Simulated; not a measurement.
# LiFe2H: a trial structure relaxed

The task: take a trial cell of LiFe2H to zero force and stress.

Computed with an electronic-structure code (DFT PBE, scalar-relativistic, plane waves, PAW, unless a step's input says otherwise).

**1. Starting point**

Symmetry: P6/mmm, No. 191, hexagonal system. The conventional cell has a = 3.616 Å, b = 3.616 Å, c = 3.088 Å, α = 90.00°, β = 90.00°, γ = 120.00°. Li (site symmetry 6/mmm) has 2 H at 1.54 Å as nearest neighbours. Fe (site symmetry -6m2) has 3 Li at 2.09 Å and 3 Fe at 2.09 Å as nearest neighbours. Around H (site symmetry 6/mmm) lie 2 Li at 1.54 Å.

Coordinates:

```
Li Fe H
1.0
     3.61618    0.00000    0.00000
    -1.80809    3.13170    0.00000
     0.00000    0.00000    3.08792
Li Fe H
1 2 1
Direct
  0.00000 0.00000 0.50000
  0.33333 0.66667 0.50000
  0.66667 0.33333 0.50000
  0.00000 0.00000 0.00000
```

The cell is invented: random cell by space group and Wyckoff sites (P6/mmm, No. 191). The dimensions are guesses.

**2. The guess as it stands, on a coarse mesh**

Contents of input.yaml:

```yaml
crystal:
  lattice:
    - [3.61617864, 0.0, 0.0]
    - [-1.80808932, 3.13170257, 0.0]
    - [0.0, 0.0, 3.08791733]
  atoms:
    - { symbol: Li, position: [0.0, 0.0, 0.5] }
    - { symbol: Fe, position: [0.33333333, 0.66666667, 0.5], spin: 4.0 }
    - { symbol: Fe, position: [0.66666667, 0.33333333, 0.5], spin: 4.0 }
    - { symbol: H, position: [0.0, 0.0, 0.0] }
basis:
  ecutwfc: 420
kpoints:
  mp_grid: { grid: [6, 6, 6] }
hamiltonian:
  xc: pbe
scf:
  occupations: { method: gaussian, width: 0.1 }
  lower_state_search: "off"
output:
  forces: true
  stress: true
  eigenvalues: true
  populations: true
magnetization:
  spin_polarized: true
```

On the command line:

```console
$ dft run input.yaml --threads 1 --pin off --max-ram 2560MiB --backend cpu --events-out ev --progress --plain --runs-dir out
```

What it wrote (excerpt; [...] marks lines left out):

```text
Warning: RAYON_NUM_THREADS=1 ignored (pool sized by the plan → 1); use --threads N
[...]
Pseudopotentials: kind: paw
Pseudopotential: Li, paw, valence charge 3, recommended cutoff 420 eV (normal), Li.paw
Pseudopotential: Fe, paw, valence charge 16, recommended cutoff 420 eV (normal), Fe.paw
Pseudopotential: H, paw, valence charge 1, recommended cutoff 420 eV (normal), H.paw
Functional definition: PBE
[...]
Crystal: 4 atoms, lattice volume = 34.970 Å³
Basis set: ecut = 420 eV, 659 PW (Γ), exchange–correlation on 50×50×48 points (8 copies of the dense FFT grid, shifted against one another)
Bands: 27, of which v1, the nominal top of the filled ones, is band 18 counted from 1 (17 counted from 0)
Symmetry: 24 space group operations
Space group: P6/mmm (ITA 191), of the structure as read, at distance tolerance 3.3e-5 Å
Magnetic group: BNS 191.233 (UNI 1463), of the structure as read, at distance tolerance 3.3e-5 Å
k-points: 28 of 216
[...]
Starting moments: Σ|m| = 8 μB on 2 of 4 sites
[...]
SCF iter   1: F=—  HF=-9174.676260 eV  |F-HF|=—  |Δ(HF+E_count)|=         —  Δρ=1.27e-1 (↑9.34e-2 ↓1.27e-1)  dr2=1.79e0  dr2_m=3.70e0  M=5.150 μB ∫|m|=5.196 μB  β_m=0.30  ethr=3.10e-3  ⟨swp⟩=5.4  Hψ=5842  notcnv=0
[...]
spin-set hold released at iteration 1 (the charge has settled, or the pull on large starting moments outlasts its swing): the magnetisation degrees of freedom join the quasi-Newton model from the next iteration; the mixer history was flushed
[...]
SCF iter  12: F=-9175.131079 eV  HF=-9175.131079 eV  |F-HF|=3.69e-9  |Δ(HF+E_count)|=   2.48e-8  Δρ=3.02e-6 (↑3.02e-6 ↓2.74e-6)  dr2=6.13e-9  dr2_m=7.54e-10  M=3.865 μB ∫|m|=3.901 μB  ethr=2.78e-10  ⟨swp⟩=9.3  Hψ=6505  notcnv=0
[...]
SCF converged after 12 iterations
Magnetization: 3.8646 μB (19.9323 up, 16.0677 down)
Absolute magnetization: 3.9012 μB (∫|ρ↑−ρ↓|, with the PAW one-centre terms)
Spin contamination: 0.0434 ħ² per cell (⟨S²⟩ above its minimum at these occupations)
Per-site moments (μB) at R_I (Å): [(0.006537874355043727, 0.6368829493124999), (1.7520101165548643, 0.861218206318616), (1.7520101165548638, 0.861218206318616), (0.016313304763335944, 0.6368829493124999)]
Free energy (F): -9175.131079 eV
[...]
E sigma→0 (E₀):  -9175.123329 eV
Entropy (-TS):   -0.015498 eV (-3.875 meV/atom)
Fermi energy:    13.531460 eV
[...]
--- Forces (eV/Å), atoms counted from 1 ---
  atom   1  Li     0.00000000     0.00000000     0.00000000
  atom   2  Fe    -0.00000000     0.00000000     0.00000000
  atom   3  Fe     0.00000000    -0.00000000     0.00000000
  atom   4  H      0.00000000    -0.00000000     0.00000000
[...]
--- Stress (GPa, compression-positive) ---
       68.306607       0.000000       0.000000
       -0.000000      68.306607       0.000000
        0.000000       0.000000      -8.937847
  P = ⅓ Tr σ = 42.5585 GPa (425.585 kbar)
--- Band table (eV; the first three rows and the last of 56) ---
[... band rows left out ...]
[...]
--- Löwdin populations: 4 sites ---
  site symbol       q [e]    m [muB]
     0     Li      2.4211     0.0122
     1     Fe     15.9388     1.9296
     2     Fe     15.9388     1.9296
     3      H      1.2702     0.0300
  spilling = 0.011976 (of n_electrons = 36.000000)
```

Wall time 6 s (1 thread of Intel Xeon at 2.70GHz, shared host); peak memory 0.35 GiB.

Per atom:

```
atom  moment in the atom's sphere (μB)  Löwdin electrons
 Li1                              0.01              2.42
 Fe2                              1.75             15.94
 Fe3                              1.75             15.94
  H4                              0.02              1.27
```

The Löwdin counts miss 0.43 of the 36 electrons, which the atomic orbitals do not span, so they are no charges.

From the probe: pressure 42.6 GPa, largest force 0.00 eV/Å, gap on this mesh none (metal). A guess like this is first relaxed loosely on the coarse mesh.

**3. A loose first relaxation**

Edit input.yaml of step 2 so:

```diff
@@ -26 +26,6 @@
   spin_polarized: true
+relax:
+  adjacent_minimum: "off"
+  f_tol: 0.04
+  max_steps: 70
+  cell: { stress_tol: 0.4 }
```

On the command line:

```console
$ dft run input.yaml --threads 1 --pin off --max-ram 2560MiB --backend cpu --events-out ev --progress --plain --runs-dir out
```

What it wrote:

```text
Warning: RAYON_NUM_THREADS=1 ignored (pool sized by the plan → 1); use --threads N
Engine: dft, x86_64-unknown-linux-gnu
Pseudopotentials: kind: paw
Pseudopotential: Li, paw, valence charge 3, recommended cutoff 420 eV (normal), Li.paw
Pseudopotential: Fe, paw, valence charge 16, recommended cutoff 420 eV (normal), Fe.paw
Pseudopotential: H, paw, valence charge 1, recommended cutoff 420 eV (normal), H.paw
Functional definition: PBE
  parameter kappa = 0.804
  parameter beta = 0.06672455060314922
  exchange = pbe_x(kappa = kappa, mu = beta*pi^2/3)
  correlation = pbe_c(beta = beta)
Crystal: 4 atoms, lattice volume = 34.970 Å³
Basis set: ecut = 420 eV, 659 PW (Γ), exchange–correlation on 50×50×48 points (8 copies of the dense FFT grid, shifted against one another)
Bands: 27, of which v1, the nominal top of the filled ones, is band 18 counted from 1 (17 counted from 0)
Symmetry: 24 space group operations
Space group: P6/mmm (ITA 191), of the structure as read, at distance tolerance 3.3e-5 Å
Magnetic group: BNS 191.233 (UNI 1463), of the structure as read, at distance tolerance 3.3e-5 Å
k-points: 28 of 216
Non-local potential: Li, projectors of the file, l = 0: 3, l = 1: 2, l = 2: 1
Non-local potential: Fe, projectors of the file, l = 0: 3, l = 1: 2, l = 2: 3, l = 3: 1
Non-local potential: H, projectors of the file, l = 0: 2, l = 1: 1
PAW form: soft (Blöchl's): semilocal exchange-correlation on the pseudo side does not see the compensation charge
PAW one-centre angular grid: Li, 110 points (default); XC on 64 Gauss nodes
PAW one-centre angular grid: Fe, 590 points (default); XC on 64 Gauss nodes
PAW one-centre angular grid: H, 110 points (default); XC on 64 Gauss nodes
Initial density: superposition of atomic densities (chi_scale 0.1, normalization cell, long waves kept (reshape's long-wave potential 0.00 eV rms))
Starting moments: Σ|m| = 8 μB on 2 of 4 sites
Initial wavefunctions: pseudopotential atomic-orbital guess
Functional: x = pbe(κ = 0.804, μ = 0.2195149727645171), c = pbe(β = 0.06672455060314922)
SCF iter   1: F=—  HF=-9174.676268 eV  |F-HF|=—  |Δ(HF+E_count)|=         —  Δρ=1.27e-1 (↑9.34e-2 ↓1.27e-1)  dr2=1.79e0  dr2_m=3.70e0  M=5.150 μB ∫|m|=5.196 μB  β_m=0.30  ethr=3.10e-3  ⟨swp⟩=5.4  Hψ=5838  notcnv=0
Mixer restart at iter 1: flushing history
preconditioner: auto → none  [metal: Δε(μ)=0.003 eV  Ē_g=9.402 eV  σ=0.100 eV  W_gap=0.01  n_scr=8 (ndim 8)  ℏωp=26.6 eV  f_vac=0.000  D(μ)=3.67/eV (n_scr^D=46)  sad-step TF]
spin-set hold released at iteration 1 (the charge has settled, or the pull on large starting moments outlasts its swing): the magnetisation degrees of freedom join the quasi-Newton model from the next iteration; the mixer history was flushed
SCF iter   2: F=—  HF=-9174.687066 eV  |F-HF|=—  |Δ(HF+E_count)|=   1.08e-2  Δρ=9.43e-2 (↑9.03e-2 ↓9.43e-2)  dr2=8.96e-1  dr2_m=2.59e0  M=4.880 μB ∫|m|=4.935 μB  β_m=0.57  ethr=3.10e-3  ⟨swp⟩=2.0  Hψ=2308  notcnv=0  defer=133
SCF iter   3: F=—  HF=-9176.753793 eV  |F-HF|=—  |Δ(HF+E_count)|=    2.07e0  Δρ=1.03e-1 (↑7.27e-2 ↓1.03e-1)  dr2=8.59e0  dr2_m=1.08e-1  M=4.007 μB ∫|m|=4.078 μB  β_m=0.45  ethr=2.49e-3  ⟨swp⟩=3.3  Hψ=3151  notcnv=0  defer=133
SCF iter   4: F=—  HF=-9175.135366 eV  |F-HF|=—  |Δ(HF+E_count)|=    1.62e0  Δρ=1.55e-2 (↑1.55e-2 ↓8.10e-3)  dr2=1.19e-1  dr2_m=1.07e-2  M=3.677 μB ∫|m|=3.732 μB  β_m=0.48  ethr=2.49e-3  ⟨swp⟩=3.0  Hψ=3526  notcnv=0  defer=137
SCF iter   5: F=—  HF=-9175.121723 eV  |F-HF|=—  |Δ(HF+E_count)|=   1.36e-2  Δρ=3.96e-3 (↑3.06e-3 ↓3.96e-3)  dr2=2.22e-3  dr2_m=2.85e-3  M=3.735 μB ∫|m|=3.781 μB  β_m=0.63  ethr=3.30e-4  ⟨swp⟩=2.4  Hψ=2724  notcnv=0  defer=135
SCF iter   6: F=—  HF=-9175.130935 eV  |F-HF|=—  |Δ(HF+E_count)|=   9.21e-3  Δρ=2.56e-3 (↑2.56e-3 ↓1.78e-3)  dr2=4.34e-3  dr2_m=1.73e-4  M=3.821 μB ∫|m|=3.860 μB  β_m=0.81  ethr=6.16e-6  ⟨swp⟩=2.0  Hψ=2746  notcnv=0  defer=135
SCF iter   7: F=—  HF=-9175.131091 eV  |F-HF|=—  |Δ(HF+E_count)|=   1.56e-4  Δρ=6.27e-4 (↑3.14e-4 ↓6.27e-4)  dr2=1.02e-4  dr2_m=4.54e-5  M=3.842 μB ∫|m|=3.879 μB  β_m=0.73  ethr=6.16e-6  ⟨swp⟩=2.3  Hψ=1832  notcnv=0  defer=135
SCF iter   8: F=—  HF=-9175.131099 eV  |F-HF|=—  |Δ(HF+E_count)|=   8.65e-6  Δρ=4.69e-4 (↑4.69e-4 ↓2.65e-4)  dr2=1.62e-5  dr2_m=4.17e-5  M=3.851 μB ∫|m|=3.888 μB  β_m=0.87  ethr=2.83e-7  ⟨swp⟩=2.0  Hψ=1865  notcnv=0  defer=135
SCF iter   9: F=—  HF=-9175.131076 eV  |F-HF|=—  |Δ(HF+E_count)|=   2.37e-5  Δρ=1.39e-4 (↑1.39e-4 ↓1.05e-4)  dr2=3.06e-6  dr2_m=3.94e-6  M=3.860 μB ∫|m|=3.897 μB  β_m=0.93  ethr=4.49e-8  ⟨swp⟩=2.2  Hψ=1711  notcnv=0  defer=135
SCF iter  10: F=—  HF=-9175.131078 eV  |F-HF|=—  |Δ(HF+E_count)|=   2.71e-6  Δρ=3.81e-5 (↑3.81e-5 ↓2.66e-5)  dr2=5.33e-7  dr2_m=1.79e-7  M=3.863 μB ∫|m|=3.900 μB  β_m=0.90  ethr=8.50e-9  ⟨swp⟩=2.0  Hψ=1873  notcnv=0  defer=135
SCF iter  11: F=—  HF=-9175.131079 eV  |F-HF|=—  |Δ(HF+E_count)|=   8.22e-8  Δρ=3.18e-5 (↑3.18e-5 ↓1.17e-5)  dr2=1.89e-7  dr2_m=1.17e-7  M=3.865 μB ∫|m|=3.902 μB  β_m=0.91  ethr=1.48e-9  ⟨swp⟩=2.1  Hψ=2099  notcnv=0  defer=135
SCF iter  12: F=-9175.131079 eV  HF=-9175.131079 eV  |F-HF|=3.71e-9  |Δ(HF+E_count)|=   2.49e-8  Δρ=3.02e-6 (↑3.02e-6 ↓2.74e-6)  dr2=6.15e-9  dr2_m=7.50e-10  M=3.865 μB ∫|m|=3.901 μB  ethr=2.78e-10  ⟨swp⟩=9.3  Hψ=6484  notcnv=0
SCF 1 converged in 12 iterations: F = -9175.131079 eV  dr2 = 6.15e-9
relax step   1: F+E_penalty+E_count = -9175.13107858 eV  Δ(F+E_penalty+E_count) = +0.000e0 eV  max|allowed force component| = 5.921e-16 eV/Å  Δτ_max = 0.0000 Å  P = +42.558 GPa  Ω = 34.970 Å³  (12 SCF iters, dr2 threshold 1.00e-7 eV, accepted)
[... from here on, the SCF cycles and remarks between the steps are left out ...]
relax step   2: F+E_penalty+E_count = -9176.24658680 eV  Δ(F+E_penalty+E_count) = -1.116e0 eV  max|allowed force component| = 4.441e-16 eV/Å  Δτ_max = 0.0000 Å  P = +23.169 GPa  Ω = 36.918 Å³  energy of the carried Pulay correction = -2.316e-3 eV  (10 SCF iters, dr2 threshold 4.00e-7 eV, accepted)
relax step   3: F+E_penalty+E_count = -9176.95437031 eV  Δ(F+E_penalty+E_count) = -7.078e-1 eV  max|allowed force component| = 2.452e-16 eV/Å  Δτ_max = 0.0000 Å  P = +12.564 GPa  Ω = 38.666 Å³  energy of the carried Pulay correction = -4.432e-3 eV  (12 SCF iters, dr2 threshold 4.00e-7 eV, accepted)
relax step   4: F+E_penalty+E_count = -9177.34928876 eV  Δ(F+E_penalty+E_count) = -3.949e-1 eV  max|allowed force component| = 5.089e-17 eV/Å  Δτ_max = 0.0000 Å  P = +6.254 GPa  Ω = 39.613 Å³  energy of the carried Pulay correction = -5.817e-3 eV  (9 SCF iters, dr2 threshold 4.00e-7 eV, accepted)
relax step   5: F+E_penalty+E_count = -9177.39439380 eV  Δ(F+E_penalty+E_count) = -4.511e-2 eV  max|allowed force component| = 1.573e-16 eV/Å  Δτ_max = 0.0000 Å  P = -0.135 GPa  Ω = 41.661 Å³  energy of the carried Pulay correction = -7.671e-3 eV  (10 SCF iters, dr2 threshold 4.00e-7 eV, accepted)
relax step   6: F+E_penalty+E_count = -9177.39651874 eV  Δ(F+E_penalty+E_count) = -2.125e-3 eV  max|allowed force component| = 8.789e-17 eV/Å  Δτ_max = 0.0000 Å  P = -0.033 GPa  Ω = 41.924 Å³  energy of the carried Pulay correction = -7.819e-3 eV  (8 SCF iters, dr2 threshold 4.00e-7 eV, accepted)
relax step   7: F+E_penalty+E_count = -9177.52990547 eV  Δ(F+E_penalty+E_count) = -1.334e-1 eV  max|allowed force component| = 2.776e-17 eV/Å  Δτ_max = 0.0000 Å  P = +4.944 GPa  Ω = 41.924 Å³  stress off target by 7.09e0 GPa  SCF on the basis re-selected at this cell (its energy is not comparable with the rows above)  (8 SCF iters)
relax step   8: F+E_penalty+E_count = -9177.57707264 eV  Δ(F+E_penalty+E_count) = -4.717e-2 eV  max|allowed force component| = 1.758e-16 eV/Å  Δτ_max = 0.0000 Å  P = +2.086 GPa  Ω = 43.878 Å³  energy of the carried Pulay correction = -1.552e-3 eV  (9 SCF iters, dr2 threshold 4.00e-7 eV, accepted)
relax step   9: F+E_penalty+E_count = -9177.58368917 eV  Δ(F+E_penalty+E_count) = -6.617e-3 eV  max|allowed force component| = 3.816e-17 eV/Å  Δτ_max = 0.0000 Å  P = -1.108 GPa  Ω = 46.224 Å³  energy of the carried Pulay correction = -4.596e-3 eV  (9 SCF iters, dr2 threshold 4.00e-7 eV, accepted)
relax step  10: F+E_penalty+E_count = -9177.58820981 eV  Δ(F+E_penalty+E_count) = -4.521e-3 eV  max|allowed force component| = 3.469e-16 eV/Å  Δτ_max = 0.0000 Å  P = +0.007 GPa  Ω = 45.330 Å³  energy of the carried Pulay correction = -3.363e-3 eV  (6 SCF iters, dr2 threshold 4.00e-7 eV, accepted)
relax step  11: F+E_penalty+E_count = -9177.59106026 eV  Δ(F+E_penalty+E_count) = -2.850e-3 eV  max|allowed force component| = 2.961e-16 eV/Å  Δτ_max = 0.0000 Å  P = -0.032 GPa  Ω = 45.330 Å³  stress off target by 4.84e-2 GPa  SCF on the basis re-selected at this cell (its energy is not comparable with the rows above)  (9 SCF iters)
basis re-selected at this cell: Δ(F+E_penalty+E_count) = -2.850e-3 eV, ΔP = -0.039 GPa vs the last step (what re-selecting the basis moved, of the pressure what is left beyond the Pulay correction that the steps carried, after the strain that the cell walked since its last selection, with what the two solves' SCF thresholds leave and, on support functions, any second-order correction that the steps lacked; it is no measure of the basis error at this ecutwfc). This SCF's stress stands 4.84e-2 GPa from its target on what of the cell is left free (relax.cell.stress_tol is 4.00e-1 GPa) and its largest allowed force component is 2.96e-16 eV/Å (relax.f_tol is 4.00e-2 eV/Å): within both
SCF converged after 9 iterations
Magnetization: 5.7843 μB (20.8922 up, 15.1078 down)
Absolute magnetization: 5.9471 μB (∫|ρ↑−ρ↓|, with the PAW one-centre terms)
Spin contamination: 0.1262 ħ² per cell (⟨S²⟩ above its minimum at these occupations)
Per-site moments (μB) at R_I (Å): [(0.0033945614805373776, 0.5709657569579463), (2.807807499466508, 1.0355772741052705), (2.8078074994665085, 1.0355772741052705), (0.06679814976771965, 0.5709657569579463)]
Free energy (F): -9177.591060 eV
Harris-Foulkes:  -9177.591060 eV  (|F-HF|=8.73e-11)
Internal energy: -9177.582413 eV  (E = F + TS)
E sigma→0 (E₀):  -9177.586737 eV
Entropy (-TS):   -0.008647 eV (-2.162 meV/atom)
Fermi energy:    9.442605 eV
--- Per-component energies (eV) ---
  E_band       = -762.417357
  E_kinetic    = 731.503548
  E_local      = -5819.826559  (includes V_loc(G=0)·N_el)
  E_nonlocal   = 420.049683
  E_hartree    = 2427.279545
  E_xc         = -250.231983
  E_vxc        = -321.891896  (∫ρ·V_xc dr)
  E_paw        = -2763.578878  (= ΣΔE_a)
  E_vpaw       = -626.812976  (= ΣTr[D̂ρ^β])
  E_aug_tail   = 0.000726  (compensation charges beyond the density's cutoff)
  E_ewald      = -3922.778494
  E_smearing   = -0.008647  (= −TS)
  E_closure    = -0.000000  (closes the sum)
  Σ components = -9177.591060   (vs F -9177.591060, Δ=0.00e0)
--- Forces (eV/Å), atoms counted from 1 ---
  atom   1  Li    -0.00000000     0.00000000     0.00000000
  atom   2  Fe    -0.00000000     0.00000000     0.00000000
  atom   3  Fe     0.00000000    -0.00000000     0.00000000
  atom   4  H     -0.00000000     0.00000000     0.00000000
  max |Σ_I F_I| component: 1.85e-17 eV/Å
--- Stress (GPa, compression-positive) ---
       -0.048435       0.000000       0.000000
        0.000000      -0.048435       0.000000
        0.000000       0.000000       0.001840
  P = ⅓ Tr σ = -0.0317 GPa (-0.317 kbar)
--- Band table (eV; the first three rows and the last of 56) ---
  k-point 0 ↑: bands = ["-78.6415", "-78.6027", "-44.8135", "-44.7835", "-44.6814", "-44.6814", "-44.5304", "-44.5304", "-35.2510", "2.4464", "6.4082", "6.7944", "6.7944", "7.0890", "7.1882", "7.1882", "7.5202", "7.5202", "8.1718", "8.1718", "10.1288", "13.5997", "13.5997", "14.4132", "14.4132", "16.4515", "20.0800"]
[... 3 lines left out ...]
--- Relaxed structure (9 steps of the walk, 9 accepted, 2 SCFs on fresh bases) ---
  F+E_penalty+E_count = -9177.59106026 eV   max|allowed force component| = 2.961e-16 eV/Å   (the final SCF, on the basis selected at the relaxed cell)
  cell:  # Å, volume = 45.3299 Å³
    - [4.348296857973359, 0.0, 0.0]
    - [-2.1741484289866797, 3.7657355422009844, 0.0]
    - [0.0, 0.0, 2.7683188216142853]
  atoms:
    - { symbol: Li, position: [8.805431287159824e-35, 7.014599230976934e-35, 0.49999999999999994] }
    - { symbol: Fe, position: [0.33333333333333337, 0.6666666666666667, 0.49999999999999994] }
    - { symbol: Fe, position: [0.6666666666666665, 0.33333333333333337, 0.49999999999999994] }
    - { symbol: H, position: [-2.2103724142970773e-34, -1.4637770997974704e-34, 0.0] }
--- Löwdin populations: 4 sites ---
  site symbol       q [e]    m [muB]
     0     Li      2.4556    -0.0010
     1     Fe     15.8399     2.9064
     2     Fe     15.8399     2.9064
     3      H      1.3633     0.1134
  spilling = 0.013928 (of n_electrons = 36.000000)
```

Run time: 72 s. Hardware: 1 thread of Intel Xeon at 2.70GHz, shared host; peak memory 0.39 GiB.

Step by step:

```csv
step,E - E(step 1) (eV/cell),largest force component (eV/Å),pressure (GPa),volume (Å³)
1,0.0000,0.0000,42.56,34.97
2,-1.1155,0.0000,23.17,36.92
3,-1.8233,0.0000,12.56,38.67
4,-2.2182,0.0000,6.25,39.61
5,-2.2633,0.0000,-0.14,41.66
6,-2.2654,0.0000,-0.03,41.92
7,-2.3988,0.0000,4.94,41.92
8,-2.4460,0.0000,2.09,43.88
9,-2.4526,0.0000,-1.11,46.22
10,-2.4571,0.0000,0.01,45.33
11,-2.4600,0.0000,-0.03,45.33
```

Step 1 is the start. Steps 7, 11 each repeat the geometry before them on a plane-wave basis chosen anew, so the energy can jump there without any move.

|  | before | after | change |
| --- | --- | --- | --- |
| a (Å) | 3.616 | 4.348 | +20.2 % |
| b (Å) | 3.616 | 4.348 | +20.2 % |
| c (Å) | 3.088 | 2.768 | -10.3 % |
| volume (Å³/atom) | 8.74 | 11.33 | +29.6 % |
| shortest distance (Å) | 1.544 | 1.384 | -10.3 % |
| space group (0.01 Å) | P6/mmm | P6/mmm | same |

Forces and stress were held to the start's 24 operations: a distortion of lower symmetry was not tested.

Site by site:

```
atom  moment in the atom's sphere (μB)  Löwdin electrons
 Li1                              0.00              2.46
 Fe2                              2.81             15.84
 Fe3                              2.81             15.84
  H4                              0.07              1.36
```

The Löwdin counts miss 0.50 of the 36 electrons, which the atomic orbitals do not span, so they are no charges.

(Continued in part 2 of 2.)
